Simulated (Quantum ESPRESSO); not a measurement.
# PbI2Cl2 (P-3m1) in Quantum ESPRESSO: projected density of states with PW86PBE+D3

Aim: the projected density of states of PbI2Cl2 with PW86PBE+D3.

All numbers are computed with Quantum ESPRESSO 7.5; they aren't measurements. Logs are shortened: lines on timing, memory, paths and dates and some standing lists are left out, and cuts for length are marked.

**1. Starting point**

It takes space group P-3m1 (No. 164, trigonal). The conventional cell has a = 5.238 Å, b = 5.238 Å, c = 7.167 Å, α = 90.00°, β = 90.00°, γ = 120.00°. Pb (site symmetry -3m) is surrounded by 6 I at 3.46 Å. Around I (site symmetry 3m) lie 1 Cl at 1.38 Å. Cl (site symmetry 3m) has 1 I at 1.38 Å as nearest neighbours.

The cell was built by a generator and needn't be a form met in nature.

**2. Projected density of states, PW86PBE+D3**

File pw.in:

```
&CONTROL
  calculation = 'scf'
  prefix = 'pwscf'
  outdir = './tmp'
  pseudo_dir = './pseudo'
  tprnfor = .true.
  tstress = .true.
  disk_io = 'low'
/
&SYSTEM
  ibrav = 0
  nat = 5
  ntyp = 3
  ecutwfc = 45
  ecutrho = 360
  nbnd = 30
  input_dft = 'pw86pbe'
  occupations = 'smearing'
  smearing = 'mv'
  degauss = 0.01469973
  vdw_corr = 'grimme-d3'
  dftd3_version = 3
/
&ELECTRONS
  conv_thr = 1d-09
  electron_maxstep = 120
  mixing_beta = 0.5
/
ATOMIC_SPECIES
Pb   207.2000 pb_lda_v1.uspp.F.UPF
I    126.9045 i_lda_v1.uspp.F.UPF
Cl    35.4500 cl_lda_v1.4.uspp.F.UPF
CELL_PARAMETERS angstrom
   5.2379605500    0.0000000000    0.0000000000
  -2.6189802700    4.5362069000    0.0000000000
   0.0000000000    0.0000000000    7.1673469100
ATOMIC_POSITIONS crystal
Pb     0.0000000000    0.0000000000    0.0000000000
I      0.3333333300    0.6666666700    0.7663000200
I      0.6666666700    0.3333333300    0.2336999800
Cl     0.3333333300    0.6666666700    0.5744000100
Cl     0.6666666700    0.3333333300    0.4255999900
K_POINTS automatic
6 6 4 0 0 0
```

File pp_density.in:

```
&INPUTPP
  prefix = 'pwscf'
  outdir = './tmp'
  filplot = 'density.dat'
  plot_num = 0
/
&PLOT
  nfile = 1
  filepp(1) = 'density.dat'
  iflag = 3
  output_format = 6
  fileout = 'density.cube'
/
```

File pp_potential.in:

```
&INPUTPP
  prefix = 'pwscf'
  outdir = './tmp'
  filplot = 'potential.dat'
  plot_num = 11
/
&PLOT
  nfile = 1
  filepp(1) = 'potential.dat'
  iflag = 3
  output_format = 6
  fileout = 'potential.cube'
/
```

File nscf.in:

```
&CONTROL
  calculation = 'nscf'
  prefix = 'pwscf'
  outdir = './tmp'
  pseudo_dir = './pseudo'
  disk_io = 'low'
/
&SYSTEM
  ibrav = 0
  nat = 5
  ntyp = 3
  ecutwfc = 45
  ecutrho = 360
  nbnd = 30
  input_dft = 'pw86pbe'
  occupations = 'tetrahedra_opt'
  vdw_corr = 'grimme-d3'
  dftd3_version = 3
/
&ELECTRONS
  conv_thr = 1d-08
  electron_maxstep = 120
  mixing_beta = 0.5
/
ATOMIC_SPECIES
Pb   207.2000 pb_lda_v1.uspp.F.UPF
I    126.9045 i_lda_v1.uspp.F.UPF
Cl    35.4500 cl_lda_v1.4.uspp.F.UPF
CELL_PARAMETERS angstrom
   5.2379605500    0.0000000000    0.0000000000
  -2.6189802700    4.5362069000    0.0000000000
   0.0000000000    0.0000000000    7.1673469100
ATOMIC_POSITIONS crystal
Pb     0.0000000000    0.0000000000    0.0000000000
I      0.3333333300    0.6666666700    0.7663000200
I      0.6666666700    0.3333333300    0.2336999800
Cl     0.3333333300    0.6666666700    0.5744000100
Cl     0.6666666700    0.3333333300    0.4255999900
K_POINTS automatic
9 9 6 0 0 0
```

File projwfc.in:

```
&PROJWFC
  prefix = 'pwscf'
  outdir = './tmp'
  filpdos = 'p'
  Emin = -8
  Emax = 17
  DeltaE = 0.05
/
```

Potentials or basis: GBRV 1.5 LDA.

Run with:

```
OMP_NUM_THREADS=1 pw.x -in pw.in > pw.out
OMP_NUM_THREADS=1 pp.x -in pp_density.in > pp_density.out
OMP_NUM_THREADS=1 pp.x -in pp_potential.in > pp_potential.out
OMP_NUM_THREADS=1 pw.x -in nscf.in > nscf.out
OMP_NUM_THREADS=1 projwfc.x -in projwfc.in > projwfc.out
```

pw.out:

```text
This program is part of the open-source Quantum ESPRESSO suite
     for quantum simulation of materials; please cite
         "P. Giannozzi et al., J. Phys.:Condens. Matter 21 395502 (2009);
         "P. Giannozzi et al., J. Phys.:Condens. Matter 29 465901 (2017);
         "P. Giannozzi et al., J. Chem. Phys. 152 154105 (2020);
     in publications or presentations arising from this work. More details at

     IMPORTANT: XC functional enforced from input :
     Exchange-correlation= PW86PBE
                           (   1   4  21   4   0   0   0)
     Any further DFT definition will be discarded
     Please, verify this is what you really want

     Message from routine setup:
     using ibrav=0 with symmetry is DISCOURAGED, use correct ibrav instead

     G-vector sticks info
     --------------------
     sticks:   dense  smooth     PW     G-vecs:    dense   smooth      PW
     Sum        2419    1213    349               132519    46917    7195

     Using Slab Decomposition

     bravais-lattice index     =            0
     lattice parameter (alat)  =       9.8983  a.u.
     unit-cell volume          =    1149.2383 (a.u.)^3
     number of atoms/cell      =            5
     number of atomic types    =            3
     number of electrons       =        42.00
     number of Kohn-Sham states=           30
     kinetic-energy cutoff     =      45.0000  Ry
     charge density cutoff     =     360.0000  Ry
     scf convergence threshold =      1.0E-09
     mixing beta               =       0.5000
     number of iterations used =            8  plain     mixing
     Exchange-correlation= PW86PBE
                           (   1   4  21   4   0   0   0)

     celldm(1)=   9.898311  celldm(2)=   0.000000  celldm(3)=   0.000000
     celldm(4)=   0.000000  celldm(5)=   0.000000  celldm(6)=   0.000000

     crystal axes: (cart. coord. in units of alat)
               a(1) = (   1.000000   0.000000   0.000000 )
               a(2) = (  -0.500000   0.866025   0.000000 )
               a(3) = (   0.000000   0.000000   1.368347 )

     reciprocal axes: (cart. coord. in units 2 pi/alat)
               b(1) = (  1.000000  0.577350 -0.000000 )
               b(2) = (  0.000000  1.154701  0.000000 )
               b(3) = (  0.000000 -0.000000  0.730809 )

     PseudoPot. # 1 for Pb read from file:
     pb_lda_v1.uspp.F.UPF
     Pseudo is Ultrasoft + core correction, Zval = 14.0
     Generated by new atomic code, or converted to UPF format
     Using radial grid of  899 points,  6 beta functions with:
                l(1) =   0
                l(2) =   0
                l(3) =   1
                l(4) =   1
                l(5) =   2
                l(6) =   2
     Q(r) pseudized with  6 coefficients,  rinner =    1.000   1.000   1.000
                                                       1.000   1.000

     PseudoPot. # 2 for I  read from file:
[... 104 lines left out ...]

     starting charge      41.9980, renormalised to      42.0000

     negative rho (up, down):  3.462E-02 0.000E+00
     Starting wfcs are   25 randomized atomic wfcs +    5 random wfcs

     Self-consistent Calculation

     iteration #  1     ecut=    45.00 Ry     beta= 0.50
     Davidson diagonalization with overlap
     ethr =  1.00E-02,  avg # of iterations =  7.2

     negative rho (up, down):  3.912E-02 0.000E+00
[... 28 lines left out ...]
     total energy              =    -356.65928029 Ry
     estimated scf accuracy    <       0.00254632 Ry

     iteration #  5     ecut=    45.00 Ry     beta= 0.50
     Davidson diagonalization with overlap
     c_bands:  1 eigenvalues not converged
     ethr =  6.06E-06,  avg # of iterations =  8.0

     negative rho (up, down):  3.953E-02 0.000E+00

     total energy              =    -356.66033222 Ry
     estimated scf accuracy    <       0.00022033 Ry
[... 46 lines left out ...]
     iteration # 11     ecut=    45.00 Ry     beta= 0.50
     Davidson diagonalization with overlap
     ethr =  2.77E-12,  avg # of iterations =  4.5

     negative rho (up, down):  3.947E-02 0.000E+00

     End of self-consistent calculation

          k = 0.0000 0.0000 0.0000 (  5885 PWs)   bands (ev):

   -19.8351 -19.6732 -10.5416 -10.5416 -10.3594 -10.3594 -10.3009  -6.9616
    -6.3664  -5.6112  -5.6112  -5.1062  -5.1062  -2.9881  -0.9450   0.1400
     4.1883   4.1883   4.4019   4.4019   6.1499   7.0590   7.0590   7.4754
     9.4333   9.4333  10.4346  10.4346  10.4355  11.5454
[... 52 lines left out ...]
   -19.7978 -19.7062 -10.5443 -10.5369 -10.3633 -10.3607 -10.2971  -6.7879
    -6.6685  -5.6739  -5.4832  -5.1688  -5.0682  -2.3020  -1.3562  -0.6004
     3.7232   3.7456   4.4559   4.6651   6.3339   7.3680   8.2887   8.3506
     9.7411   9.9913  10.0128  10.4174  10.8457  11.6212

          k = 0.0000-0.5774 0.0000 (  5872 PWs)   bands (ev):

   -19.7781 -19.7245 -10.5449 -10.5353 -10.3649 -10.3609 -10.2960  -6.7908
    -6.6200  -5.7170  -5.5412  -5.1938  -5.0266  -1.9106  -1.6045  -0.8571
     3.4459   3.5571   4.5345   4.7718   7.0902   8.1464   8.1546   8.4610
     9.4751   9.6049  10.1546  10.4698  11.0800  11.2494

          k = 0.0000-0.5774 0.1827 (  5840 PWs)   bands (ev):

   -19.7780 -19.7247 -10.5451 -10.5353 -10.3647 -10.3610 -10.2960  -6.7866
    -6.6550  -5.7052  -5.5014  -5.1845  -5.0419  -2.0062  -1.5132  -0.8621
     3.5446   3.5585   4.6206   4.6447   6.7326   7.6838   8.3239   8.4922
     9.6427  10.2136  10.2766  10.5155  11.0924  11.1882

          k = 0.0000-0.5774-0.3654 (  5860 PWs)   bands (ev):

   -19.7778 -19.7248 -10.5452 -10.5353 -10.3644 -10.3611 -10.2959  -6.7731
    -6.6987  -5.6928  -5.4566  -5.1814  -5.0578  -2.0711  -1.4543  -0.8651
     3.5602   3.6750   4.4414   4.7848   6.3750   7.5403   8.1944   8.5116
    10.0197  10.2798  10.7145  10.9411  11.0279  11.1470
[... 73 lines left out ...]
   -19.7983 -19.7057 -10.5443 -10.5369 -10.3635 -10.3606 -10.2972  -6.8277
    -6.6009  -5.6797  -5.5120  -5.1690  -5.0610  -2.3987  -1.1625  -0.6995
     3.7268   3.7388   4.5092   4.5936   6.4665   7.6548   7.9450   8.3821
     9.3416   9.8909  10.0194  10.4988  11.1453  11.6490

          k =-0.1667 0.4811-0.1827 (  5850 PWs)   bands (ev):

   -19.7780 -19.7246 -10.5434 -10.5370 -10.3641 -10.3616 -10.2960  -6.7836
    -6.6557  -5.7540  -5.4180  -5.2044  -5.0579  -2.0816  -1.2696  -1.0502
     3.5099   3.8189   4.2441   4.7584   6.9496   7.7568   8.0650   8.6250
     9.4120   9.9967  10.2757  10.5372  10.9644  11.3426

     the Fermi energy is     7.2437 ev

!    total energy              =    -356.66038879 Ry
     estimated scf accuracy    <          7.9E-11 Ry
     smearing contrib. (-TS)   =      -0.00052295 Ry
     internal energy E=F+TS    =    -356.65986584 Ry

     The total energy is F=E-TS. E is the sum of the following terms:
     one-electron contribution =     -96.29186027 Ry
     hartree contribution      =      68.50812236 Ry
     xc contribution           =    -181.69207607 Ry
     ewald contribution        =    -147.10482689 Ry
     DFT-D3 Dispersion         =      -0.07922496 Ry

     convergence has been achieved in  11 iterations

     negative rho (up, down):  3.947E-02 0.000E+00

     Forces acting on atoms (cartesian axes, Ry/au):

     atom    1 type  1   force =    -0.00000000    0.00000000    0.00000000
     atom    2 type  2   force =     0.00000000    0.00000000    5.79731338
     atom    3 type  2   force =    -0.00000000   -0.00000000   -5.79731338
     atom    4 type  3   force =     0.00000000    0.00000000   -5.79052672
     atom    5 type  3   force =    -0.00000000    0.00000000    5.79052672

     Total force =    11.587842     Total SCF correction =     0.000007

     Computing stress (Cartesian axis) and pressure

     negative rho (up, down):  3.947E-02 0.000E+00
          total   stress  (Ry/bohr**3)                   (kbar)     P=     1292.23
   0.00015029  -0.00000000   0.00000000           22.11       -0.00        0.00
  -0.00000000   0.00015029   0.00000000           -0.00       22.11        0.00
   0.00000000   0.00000000   0.02605261            0.00        0.00     3832.47

=------------------------------------------------------------------------------=
   JOB DONE.
=------------------------------------------------------------------------------=
```

pp_potential.out:

```text
This program is part of the open-source Quantum ESPRESSO suite
     for quantum simulation of materials; please cite
         "P. Giannozzi et al., J. Phys.:Condens. Matter 21 395502 (2009);
         "P. Giannozzi et al., J. Phys.:Condens. Matter 29 465901 (2017);
         "P. Giannozzi et al., J. Chem. Phys. 152 154105 (2020);
     in publications or presentations arising from this work. More details at

     IMPORTANT: XC functional enforced from input :
     Exchange-correlation= PW86PBE
                           (   1   4  21   4   0   0   0)
     Any further DFT definition will be discarded
     Please, verify this is what you really want

     G-vector sticks info
     --------------------
     sticks:   dense  smooth     PW     G-vecs:    dense   smooth      PW
     Sum        2419    1213    349               132519    46917    7195

     Using Slab Decomposition

     Check: negative core charge=   -0.000001

     negative rho (up, down):  3.947E-02 0.000E+00

     Calling punch_plot, plot_num =  11
     Writing data to file  potential.dat
     Reading data from file  potential.dat

     Writing data to be plotted to file potential.cube
     Plot Type: 3D                     Output format: Gaussian cube

=------------------------------------------------------------------------------=
   JOB DONE.
=------------------------------------------------------------------------------=
```

Wall time 8.2 min (1 thread of Intel Xeon Platinum 8488C (Sapphire Rapids), shared host); peak memory 0.58 GiB.

What came out:

```yaml
Free_energy: -4852.6118 eV
Pressure: 129.2 GPa
Largest_force: 149.055 eV/Å
Band_gap_on_the_k_mesh: none (metal or under the smearing width)
```

Forces on the atoms (eV/Å):
```
Pb     0.000    0.000    0.000
I      0.000    0.000  149.055
I      0.000    0.000 -149.055
Cl     0.000    0.000 -148.880
Cl     0.000    0.000  148.880
```

States per cell in windows of 1 eV (zero at the Fermi level; states under -8 eV left out):
```
from (eV)  total  Pb#1 p wfc3  I#2 p wfc2  I#3 p wfc2  Cl#4 p wfc2  Cl#5 p wfc2  Pb#1 s wfc2
     -8.0   0.92         0.03        0.07        0.07         0.07         0.07         0.40
     -7.0   0.00         0.00        0.00        0.00         0.00         0.00         0.00
     -6.0   0.00         0.00        0.00        0.00         0.00         0.00         0.00
     -5.0   0.00         0.00        0.00        0.00         0.00         0.00         0.00
     -4.0   4.08         0.83        1.06        1.06         0.51         0.51         0.01
     -3.0   3.75         0.15        1.15        1.15         0.52         0.52         0.12
     -2.0   0.19         0.13        0.01        0.01         0.00         0.00         0.00
     -1.0   1.77         1.17        0.09        0.09         0.03         0.03         0.00
      0.0   4.13         2.23        0.25        0.25         0.12         0.12         0.00
      1.0   2.80         0.44        0.21        0.21         0.05         0.05         0.00
      2.0   4.96         0.23        0.16        0.16         0.03         0.03         0.00
      3.0   4.61         0.19        0.18        0.18         0.04         0.04         0.00
```

Caveat: the potentials were made for another functional, which shifts forces and pressure; the pressure on the cell as given is tens of GPa; pairwise dispersion overbinds metals, which lowers pressure and volume. The run has no spin-orbit coupling, so splittings on I, Pb are missing.
